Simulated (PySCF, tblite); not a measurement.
# C₇H₁₃NO: Lewis adducts, part 3 of 4

tblite 0.8.0 and PySCF 2.14.0. Atoms count from 0. The steps go on from the part before.

## (14) Geometry optimisation at PBE0-D3(BJ)/ma-def2-SVP

This step treats C7H14NO−, `C=C[C@H]([O-])NC(C)(C)C`.

The job: settings as JSON, then the geometry in Å.

```
{"job": {"xc": "PBE0", "basis": "ma-def2-SVP", "d3": "d3bj", "grid": 1, "kind": "geom"}, "charge": -1, "multiplicity": 1}
C      3.484322    -0.820051    -0.974478
C      2.384671    -0.304367    -1.486304
C      1.417368     0.567120    -0.667879
O      1.674442     0.717672     0.579739
N      0.050754    -0.076391    -1.037146
C     -1.028144     0.087757    -0.081178
C     -0.702645    -0.792845     1.128008
C     -2.335039    -0.387529    -0.740040
C     -1.194670     1.545597     0.388340
H      3.705819    -0.639774     0.065077
H      4.189087    -1.423583    -1.536047
H      2.114666    -0.457522    -2.527702
H     -0.230982     0.329143    -1.927060
H      0.288614    -0.484055     1.460876
H     -1.437761    -0.665871     1.923172
H     -0.667008    -1.837879     0.827390
H     -2.201255    -1.389597    -1.143182
H     -2.620894     0.275970    -1.557403
H     -3.143938    -0.404632    -0.009741
H     -1.999872     1.638076     1.118096
H     -1.408891     2.199024    -0.458945
H     -0.249359     1.841935     0.837914
H      1.410174     1.574746    -1.264474
```

The program printed:

```text
step   0  E = -404.38107640  max force = 0.027447
step   1  E = -404.38527907  max force = 0.005849
step   2  E = -404.38594568  max force = 0.003747
step   3  E = -404.38628696  max force = 0.002341
step   4  E = -404.38638138  max force = 0.000860
step   5  E = -404.38641111  max force = 0.000536
step   6  E = -404.38642206  max force = 0.000679
step   7  E = -404.38643244  max force = 0.000230
optimisation converged
```

It took 2.3 min on 1 thread of Intel Xeon 6975P-C, shared host; peak memory 1.1 GiB.

Relaxation path:

| step | energy from step 0 (eV) | largest force component (eV/Å) |
| --- | --- | --- |
| 0 | 0.0000 | 1.4114 |
| 1 | -0.1144 | 0.3008 |
| 2 | -0.1325 | 0.1927 |
| 3 | -0.1418 | 0.1204 |
| 4 | -0.1444 | 0.0442 |
| 5 | -0.1452 | 0.0276 |
| 6 | -0.1455 | 0.0349 |
| 7 | -0.1457 | 0.0118 |

Close pairs (by a distance rule), those that changed most:

| bond | before (Å) | after (Å) | change (Å) |
| --- | --- | --- | --- |
| C2–N4 | 1.555 | 1.520 | -0.035 |
| C2–O3 | 1.283 | 1.305 | +0.023 |
| C0–H9 | 1.078 | 1.097 | +0.018 |
| C0–C1 | 1.318 | 1.335 | +0.017 |
| C2–H22 | 1.171 | 1.154 | -0.017 |
| C1–H11 | 1.087 | 1.102 | +0.015 |
| C6–H14 | 1.090 | 1.106 | +0.015 |
| C7–H17 | 1.091 | 1.105 | +0.014 |

The final coordinates are the input of the step that follows.

| at the end point | value |
| --- | --- |
| point group (found at 0.08 Å tolerance) | C1 |
| rotational constants (GHz, main isotopes) | 3.127, 0.940, 0.882 |

## (15) Single point (C₇H₁₄NO−, C=C[C@H]([O-])NC(C)(C)C): wB97X-D3(BJ)/ma-def2-SVP

Geometry: PBE0-D3(BJ)/ma-def2-SVP.

The job: settings as JSON, then the geometry in Å.

```
{"job": {"kind": "sp", "xc": "wB97X", "basis": "ma-def2-SVP", "d3": "d3bj", "grid": 2}, "charge": -1, "multiplicity": 1}
C      3.598904    -0.503542    -1.345331
C      2.357078    -0.133275    -1.664691
C      1.385225     0.445428    -0.632293
O      1.790239     0.441683     0.608525
N      0.084769    -0.300878    -0.879537
C     -1.020009     0.005616     0.028157
C     -0.800661    -0.751364     1.341701
C     -2.305927    -0.493351    -0.634073
C     -1.155526     1.508123     0.328482
H      3.900422    -0.415360    -0.294742
H      4.309736    -0.892668    -2.082831
H      2.004517    -0.200978    -2.706687
H     -0.216391    -0.082056    -1.830411
H      0.185648    -0.455449     1.732090
H     -1.601072    -0.526263     2.070419
H     -0.785960    -1.836210     1.147769
H     -2.213423    -1.562980    -0.883076
H     -2.514191     0.059488    -1.567959
H     -3.172548    -0.362529     0.036222
H     -2.017051     1.703772     0.991208
H     -1.299346     2.084536    -0.601953
H     -0.234819     1.858613     0.820144
H      1.203667     1.507810    -1.045900
```

The program printed:

```text
coarse grid: 18432 points
cycle   1  E = -404.7714312605  dE =  1.190e+00  |g| = 9.552e-01  |ddm| = 6.479e+00
cycle   2  E = -404.4415199877  dE =  3.299e-01  |g| = 1.578e+00  |ddm| = 3.136e+02
cycle   3  E = -404.9783728178  dE = -5.369e-01  |g| = 1.536e-01  |ddm| = 3.064e+02
cycle   4  E = -404.9835049853  dE = -5.132e-03  |g| = 7.019e-02  |ddm| = 3.099e+00
cycle   5  E = -404.9847418759  dE = -1.237e-03  |g| = 1.363e-02  |ddm| = 1.852e+00
cycle   6  E = -404.9848103345  dE = -6.846e-05  |g| = 6.006e-03  |ddm| = 6.390e-01
cycle   7  E = -404.9848261201  dE = -1.579e-05  |g| = 1.166e-03  |ddm| = 2.811e-01
cycle   8  E = -404.9848279363  dE = -1.816e-06  |g| = 5.415e-04  |ddm| = 1.164e-01
final grid: 175864 points
cycle   9  E = -405.0395948433  dE = -3.472e-05  |g| = 4.753e-03  |ddm| = 9.272e-02
cycle  10  E = -405.0395945646  dE =  2.787e-07  |g| = 5.355e-03  |ddm| = 2.639e-02
cycle  11  E = -405.0395998958  dE = -5.331e-06  |g| = 5.360e-04  |ddm| = 1.859e-02
cycle  12  E = -405.0395999668  dE = -7.108e-08  |g| = 2.394e-04  |ddm| = 3.431e-03
cycle  13  E = -405.0395999868  dE = -1.995e-08  |g| = 4.446e-05  |ddm| = 3.139e-03
cycle  14  E = -405.0395999880  dE = -1.257e-09  |g| = 2.425e-05  |ddm| = 1.023e-03
converged SCF energy = -405.0395999880
```

Wall time 18 s (1 thread of Intel Xeon 6975P-C, shared host); peak memory 1.1 GiB.

## (16) Single point (C₇H₁₄NO−, C=C[C@H]([O-])NC(C)(C)C): wB97X-D3(BJ)/ma-def2-SVP in dichloromethane

Geometry: PBE0-D3(BJ)/ma-def2-SVP.

The job, as its differences from that of step 15:

```diff
@@ -1,2 +1,2 @@
-{"job": {"kind": "sp", "xc": "wB97X", "basis": "ma-def2-SVP", "d3": "d3bj", "grid": 2}, "charge": -1, "multiplicity": 1}
+{"job": {"kind": "sp", "xc": "wB97X", "basis": "ma-def2-SVP", "d3": "d3bj", "grid": 2, "solvent": "dichloromethane"}, "charge": -1, "multiplicity": 1}
 C      3.598904    -0.503542    -1.345331
```

The program printed:

```text
final grid: 175864 points
cycle   1  E = -405.1255872454  dE = -4.905e-03  |g| = 4.680e-02  |ddm| = 1.921e+00
cycle   2  E = -405.1259990947  dE = -4.118e-04  |g| = 4.248e-02  |ddm| = 3.423e-01
cycle   3  E = -405.1263704164  dE = -3.713e-04  |g| = 7.697e-03  |ddm| = 1.190e-01
cycle   4  E = -405.1263998985  dE = -2.948e-05  |g| = 4.112e-03  |ddm| = 6.677e-02
cycle   5  E = -405.1264067436  dE = -6.845e-06  |g| = 1.082e-03  |ddm| = 3.550e-02
cycle   6  E = -405.1264072611  dE = -5.175e-07  |g| = 3.732e-04  |ddm| = 8.678e-03
cycle   7  E = -405.1264073397  dE = -7.858e-08  |g| = 1.299e-04  |ddm| = 4.438e-03
cycle   8  E = -405.1264073547  dE = -1.494e-08  |g| = 3.632e-05  |ddm| = 2.504e-03
cycle   9  E = -405.1264073557  dE = -1.037e-09  |g| = 1.668e-05  |ddm| = 5.434e-04
converged SCF energy = -405.1264073557
```

It took 19 s on 1 thread of Intel Xeon 6975P-C, shared host; peak memory 1.4 GiB.

## (17) Relaxing the molecule with GFN2-xTB

This step treats C₇H₁₄NO₂−, `CC(C)(C)N/C([O-])=C/CO`.

The job: settings as JSON, then the geometry in Å.

```
{"job": {"kind": "relax", "xc": "GFN2-xTB", "basis": "xTB"}, "charge": -1, "multiplicity": 1}
C      3.703700    -0.316200    -1.338900
C      2.364100    -0.417500    -1.563700
C      1.415500    -0.062100    -0.467900
O      1.751100     0.360500     0.605900
N      0.093300    -0.206100    -0.822200
C     -1.077800     0.091400     0.001700
C     -1.038200    -0.778500     1.254300
C     -2.292200    -0.224800    -0.818600
C     -1.063300     1.569200     0.391400
H      4.039500     0.057200    -0.364200
H      4.410600    -0.578200    -2.108500
H      1.979200    -0.800100    -2.497600
H     -0.098200    -0.536500    -1.752700
H     -0.132200    -0.578300     1.851600
H     -1.933300    -0.567400     1.885600
H     -1.047200    -1.848800     1.013300
H     -2.316600    -1.291000    -1.109500
H     -2.346600     0.369700    -1.740600
H     -3.217400    -0.026100    -0.235700
H     -1.945000     1.806200     1.019200
H     -1.117100     2.220300    -0.502900
H     -0.172200     1.835400     0.962500
O      3.871100     1.100300    -1.704000
H      3.959700     1.993200    -1.990200
```

The program printed:

```text
step      E/eV     max force
  0    -904.16223    6.501
  1    -904.98803    5.171
  2    -905.54199    2.878
  3    -906.19542    4.776
  4    -906.54282    3.002
  5    -906.82054    2.723
  6    -907.18653    2.188
  7    -907.31202    1.444
  8    -907.52702    1.283
  9    -907.62719    1.475
 10    -907.67972    1.832
 11    -907.74343    0.786
 12    -907.77388    0.635
 13    -907.81206    0.556
 14    -907.83092    0.643
 15    -907.85494    0.488
 16    -907.86356    0.307
 17    -907.87413    0.265
 18    -907.88286    0.504
 19    -907.89973    0.614
 20    -907.91574    0.477
 21    -907.92912    0.390
 22    -907.93888    0.296
 23    -907.94425    0.405
 24    -907.95066    0.329
 25    -907.95800    0.257
 26    -907.96802    0.252
 27    -907.97836    0.298
 28    -907.99099    0.401
 29    -908.00056    0.316
 30    -908.01363    0.272
 31    -908.02123    0.420
 32    -908.02966    0.293
 33    -908.03456    0.398
 34    -908.04105    0.217
 35    -908.04529    0.142
 36    -908.04744    0.138
 37    -908.04869    0.107
 38    -908.04979    0.059
 39    -908.05034    0.047
 40    -908.05066    0.041
 41    -908.05112    0.049
 42    -908.05171    0.055
 43    -908.05233    0.059
 44    -908.05286    0.064
 45    -908.05336    0.057
 46    -908.05389    0.053
 47    -908.05439    0.052
 48    -908.05477    0.038
 49    -908.05508    0.042
 50    -908.05549    0.050
 51    -908.05606    0.070
 52    -908.05671    0.062
 53    -908.05721    0.043
 54    -908.05753    0.043
 55    -908.05781    0.041
 56    -908.05817    0.046
 57    -908.05860    0.047
 58    -908.05905    0.046
 59    -908.05950    0.050
 60    -908.05994    0.049
 61    -908.06032    0.043
 62    -908.06059    0.039
 63    -908.06080    0.033
 64    -908.06099    0.030
 65    -908.06118    0.027
 66    -908.06133    0.030
 67    -908.06145    0.028
 68    -908.06157    0.024
 69    -908.06171    0.029
 70    -908.06186    0.026
 71    -908.06199    0.022
 72    -908.06208    0.020
 73    -908.06215    0.018
 74    -908.06222    0.016
 75    -908.06232    0.023
 76    -908.06246    0.034
 77    -908.06264    0.038
 78    -908.06288    0.040
 79    -908.06317    0.035
 80    -908.06354    0.050
 81    -908.06404    0.051
 82    -908.06461    0.050
 83    -908.06512    0.051
 84    -908.06551    0.051
 85    -908.06589    0.049
 86    -908.06633    0.044
 87    -908.06675    0.049
 88    -908.06706    0.040
 89    -908.06728    0.056
 90    -908.06752    0.057
 91    -908.06782    0.085
 92    -908.06827    0.055
 93    -908.06875    0.050
 94    -908.06923    0.050
 95    -908.06967    0.056
 96    -908.07007    0.042
 97    -908.07031    0.029
 98    -908.07037    0.048
 99    -908.07060    0.029
100    -908.07073    0.029
101    -908.07094    0.032
102    -908.07108    0.028
103    -908.07126    0.026
104    -908.07142    0.027
105    -908.07154    0.027
106    -908.07166    0.034
107    -908.07179    0.029
108    -908.07203    0.029
109    -908.07224    0.032
110    -908.07242    0.035
111    -908.07273    0.036
112    -908.07305    0.038
113    -908.07333    0.050
114    -908.07347    0.066
115    -908.07372    0.040
116    -908.07394    0.066
117    -908.07418    0.048
118    -908.07440    0.036
119    -908.07450    0.030
120    -908.07464    0.025
121    -908.07474    0.023
122    -908.07486    0.020
123    -908.07497    0.023
124    -908.07508    0.030
125    -908.07524    0.040
126    -908.07546    0.051
127    -908.07583    0.063
128    -908.07616    0.092
129    -908.07660    0.063
130    -908.07695    0.161
131    -908.07792    0.100
132    -908.07972    0.100
133    -908.08080    0.303
134    -908.08376    0.118
135    -908.08799    0.265
136    -908.08359    0.775
137    -908.09603    0.348
138    -908.10253    0.222
139    -908.11851    0.565
140    -908.13220    0.179
141    -908.13587    0.226
142    -908.14379    0.235
143    -908.14788    0.146
144    -908.15547    0.209
145    -908.16236    0.294
146    -908.16786    0.227
147    -908.17203    0.160
148    -908.17747    0.136
149    -908.18121    0.125
150    -908.18463    0.160
151    -908.18856    0.205
152    -908.19485    0.266
153    -908.20225    0.278
154    -908.21066    0.268
155    -908.21811    0.187
156    -908.22397    0.133
157    -908.22848    0.148
158    -908.23176    0.228
159    -908.23497    0.163
160    -908.23706    0.115
161    -908.23812    0.153
162    -908.23975    0.112
163    -908.24142    0.074
164    -908.24284    0.080
165    -908.24413    0.075
166    -908.24525    0.065
167    -908.24654    0.078
168    -908.24786    0.103
169    -908.24926    0.111
170    -908.25092    0.123
171    -908.25291    0.116
172    -908.25514    0.124
173    -908.25736    0.098
174    -908.25893    0.128
175    -908.26024    0.093
176    -908.26143    0.105
177    -908.26376    0.115
178    -908.26531    0.088
179    -908.26700    0.084
180    -908.26817    0.086
181    -908.26912    0.081
182    -908.26956    0.115
183    -908.27040    0.062
184    -908.27101    0.050
185    -908.27211    0.044
186    -908.27261    0.043
187    -908.27333    0.042
188    -908.27381    0.042
189    -908.27411    0.108
190    -908.27453    0.052
191    -908.27484    0.042
192    -908.27520    0.029
193    -908.27541    0.038
194    -908.27583    0.038
195    -908.27624    0.046
196    -908.27657    0.034
197    -908.27686    0.037
198    -908.27722    0.036
199    -908.27757    0.036
200    -908.27787    0.032
201    -908.27815    0.028
202    -908.27833    0.025
203    -908.27846    0.023
204    -908.27857    0.020
205    -908.27865    0.017
206    -908.27870    0.013
207    -908.27873    0.015
208    -908.27877    0.013
209    -908.27881    0.011
210    -908.27884    0.008
```

Step by step: (not every step is listed)

| step | energy from step 0 (eV) | largest force (eV/Å) |
| --- | --- | --- |
| 0 | 0.0000 | 6.5014 |
| 1 | -0.8258 | 5.1706 |
| 2 | -1.3798 | 2.8785 |
| 3 | -2.0332 | 4.7755 |
| 4 | -2.3806 | 3.0022 |
| 5 | -2.6583 | 2.7227 |
| 6 | -3.0243 | 2.1883 |
| 7 | -3.1498 | 1.4436 |
| 8 | -3.3648 | 1.2830 |
| 27 | -3.8161 | 0.2976 |
| 46 | -3.8917 | 0.0532 |
| 65 | -3.8990 | 0.0275 |
| 84 | -3.9033 | 0.0513 |
| 103 | -3.9090 | 0.0258 |
| 122 | -3.9126 | 0.0201 |
| 141 | -3.9736 | 0.2259 |
| 160 | -4.0748 | 0.1151 |
| 179 | -4.1048 | 0.0843 |
| 198 | -4.1150 | 0.0361 |
| 205 | -4.1164 | 0.0171 |
| 206 | -4.1165 | 0.0135 |
| 207 | -4.1165 | 0.0146 |
| 208 | -4.1165 | 0.0127 |
| 209 | -4.1166 | 0.0114 |
| 210 | -4.1166 | 0.0079 |

Distances of close pairs at the start and the end, largest changes first:

| bond | before (Å) | after (Å) | change (Å) |
| --- | --- | --- | --- |
| C0–C1 | 1.362 | 1.502 | +0.139 |
| C1–C2 | 1.492 | 1.357 | -0.135 |
| C2–O3 | 1.202 | 1.280 | +0.078 |
| C2–N4 | 1.376 | 1.447 | +0.070 |
| C0–O22 | 1.472 | 1.406 | -0.066 |
| O22–H23 | 0.942 | 1.007 | +0.065 |
| C5–C7 | 1.499 | 1.535 | +0.036 |
| C0–H10 | 1.077 | 1.110 | +0.033 |

The next job starts from the end point, and lists it.

## (18) Harmonic vibrations with GFN2-xTB

The job: settings as JSON, then the geometry in Å.

```
{"job": {"kind": "ir", "xc": "GFN2-xTB", "basis": "xTB"}, "charge": -1, "multiplicity": 1}
C      3.732790     0.083376    -1.549215
C      2.262858    -0.202149    -1.660283
C      1.420433    -0.094530    -0.601415
O      1.733106     0.347851     0.558159
N      0.062143    -0.538580    -0.826964
C     -1.033552     0.055031    -0.080514
C     -0.946907    -0.439325     1.367198
C     -2.351886    -0.420710    -0.707253
C     -0.981893     1.593743    -0.099647
H      4.322290    -0.868340    -1.543882
H      4.083616     0.646824    -2.439334
H      1.923764    -0.594984    -2.612035
H     -0.124290    -0.544797    -1.822653
H      0.044113    -0.186663     1.736447
H     -1.712127     0.026892     1.987358
H     -1.066878    -1.520444     1.397718
H     -2.361734    -1.507205    -0.768210
H     -2.469760    -0.017573    -1.713012
H     -3.197843    -0.095327    -0.103217
H     -1.803387     2.021813     0.474792
H     -1.035668     1.962428    -1.124280
H     -0.035586     1.906214     0.334003
O      4.074218     0.826252    -0.405019
H      3.252845     0.732044     0.169564
```

The program printed:

```text
mode    cm-1     km/mol
  1      46.2      2.35
  2      50.9      2.02
  3     103.2      1.12
  4     138.8      1.44
  5     186.9      7.17
  6     201.6      0.04
  7     246.4      0.41
  8     261.6      2.00
  9     270.7     12.00
 10     292.9      9.57
 11     331.1      5.46
 12     367.6     45.40
 13     422.5     16.50
 14     439.2      3.45
 15     444.6      1.96
 16     517.1      9.97
 17     571.3     22.48
 18     625.9     27.32
 19     680.0     50.19
 20     780.5     75.80
 21     805.8      3.76
 22     865.8    171.12
 23     925.0     28.61
 24     935.3     14.06
 25     950.3      5.50
 26     954.3      1.44
 27     957.8     23.46
 28    1015.1     25.57
 29    1029.3      0.61
 30    1038.1      2.05
 31    1043.5     49.69
 32    1125.4     81.58
 33    1175.4    134.38
 34    1208.9     50.37
 35    1220.9      8.41
 36    1226.4     30.29
 37    1252.3    153.34
 38    1308.1     31.24
 39    1362.2    276.18
 40    1371.1     36.11
 41    1381.3     30.58
 42    1393.1     33.86
 43    1406.3     37.09
 44    1442.9    141.97
 45    1473.4      6.19
 46    1490.5     10.57
 47    1496.5      7.93
 48    1500.4      0.54
 49    1504.6      1.27
 50    1515.0      1.21
 51    1519.1     79.98
 52    1685.5    336.57
 53    2581.1    326.10
 54    2692.7   1171.17
 55    2745.8     64.14
 56    2982.8      3.06
 57    2990.1     87.07
 58    2993.8     28.22
 59    2995.6    107.87
 60    2999.7    199.41
 61    3005.7    136.73
 62    3018.7     13.82
 63    3024.1     97.60
 64    3032.3      2.38
 65    3046.5      5.14
 66    3382.4     26.46
ZPE 526.655  H(298)-E 560.311  G(298)-E 431.265 kJ/mol  S 432.82 J/(mol K)
```

Which atoms move in the most intense modes:

| cm⁻¹ | km/mol | atoms |
| --- | --- | --- |
| 866 | 171.1 | H23 92 % |
| 1252 | 153.3 | C5 52 %, N4 10 % |
| 1362 | 276.2 | H12 28 %, C2 17 %, C5 12 % |
| 1443 | 142.0 | H23 68 % |
| 1686 | 336.6 | C2 55 %, C1 30 % |
| 2581 | 326.1 | H9 84 % |
| 2693 | 1171.2 | H23 79 %, H10 14 % |
| 3000 | 199.4 | H20 47 %, H17 28 % |

## (19) Relaxing the molecule at PBE0-D3(BJ)/ma-def2-SVP

This step treats C7H14NO2−, `CC(C)(C)N/C([O-])=C/CO`.

The job, as its differences from that of step 18:

```diff
@@ -1,2 +1,2 @@
-{"job": {"kind": "ir", "xc": "GFN2-xTB", "basis": "xTB"}, "charge": -1, "multiplicity": 1}
+{"job": {"xc": "PBE0", "basis": "ma-def2-SVP", "d3": "d3bj", "grid": 1, "kind": "geom"}, "charge": -1, "multiplicity": 1}
 C      3.732790     0.083376    -1.549215
```

The program printed:

```text
step   0  E = -479.53668198  max force = 0.019009
step   1  E = -479.54019771  max force = 0.005759
step   2  E = -479.54048343  max force = 0.002326
step   3  E = -479.54004884  max force = 0.008944
step   4  E = -479.54097547  max force = 0.002266
step   5  E = -479.54101562  max force = 0.000772
step   6  E = -479.54103169  max force = 0.000318
step   7  E = -479.54103465  max force = 0.000233
optimisation converged
```

Run time: 2.8 min. Hardware: 1 thread of Intel Xeon 6975P-C, shared host; peak memory 1.6 GiB.

Relaxation path: (the energy doesn't fall at every step)

| step | energy from step 0 (eV) | largest force component (eV/Å) |
| --- | --- | --- |
| 0 | 0.0000 | 0.9775 |
| 1 | -0.0957 | 0.2961 |
| 2 | -0.1034 | 0.1196 |
| 3 | -0.0916 | 0.4599 |
| 4 | -0.1168 | 0.1165 |
| 5 | -0.1179 | 0.0397 |
| 6 | -0.1184 | 0.0164 |
| 7 | -0.1184 | 0.0120 |

Distances of close pairs at the start and the end, largest changes first:

| bond | before (Å) | after (Å) | change (Å) |
| --- | --- | --- | --- |
| C1–C2 | 1.357 | 1.384 | +0.027 |
| O22–H23 | 1.007 | 0.987 | -0.020 |
| C2–N4 | 1.447 | 1.429 | -0.018 |
| C6–H14 | 1.090 | 1.104 | +0.014 |
| C7–H17 | 1.090 | 1.104 | +0.014 |
| C7–H16 | 1.088 | 1.102 | +0.014 |
| C6–H15 | 1.088 | 1.102 | +0.014 |
| C8–H19 | 1.090 | 1.104 | +0.014 |

The final coordinates are the input of the step that follows.

| at the end point | value |
| --- | --- |
| point group (found at 0.08 Å tolerance) | C1 |
| rotational constants (GHz, main isotopes) | 2.865, 0.696, 0.660 |

(Part 3 of 4 ends here.)
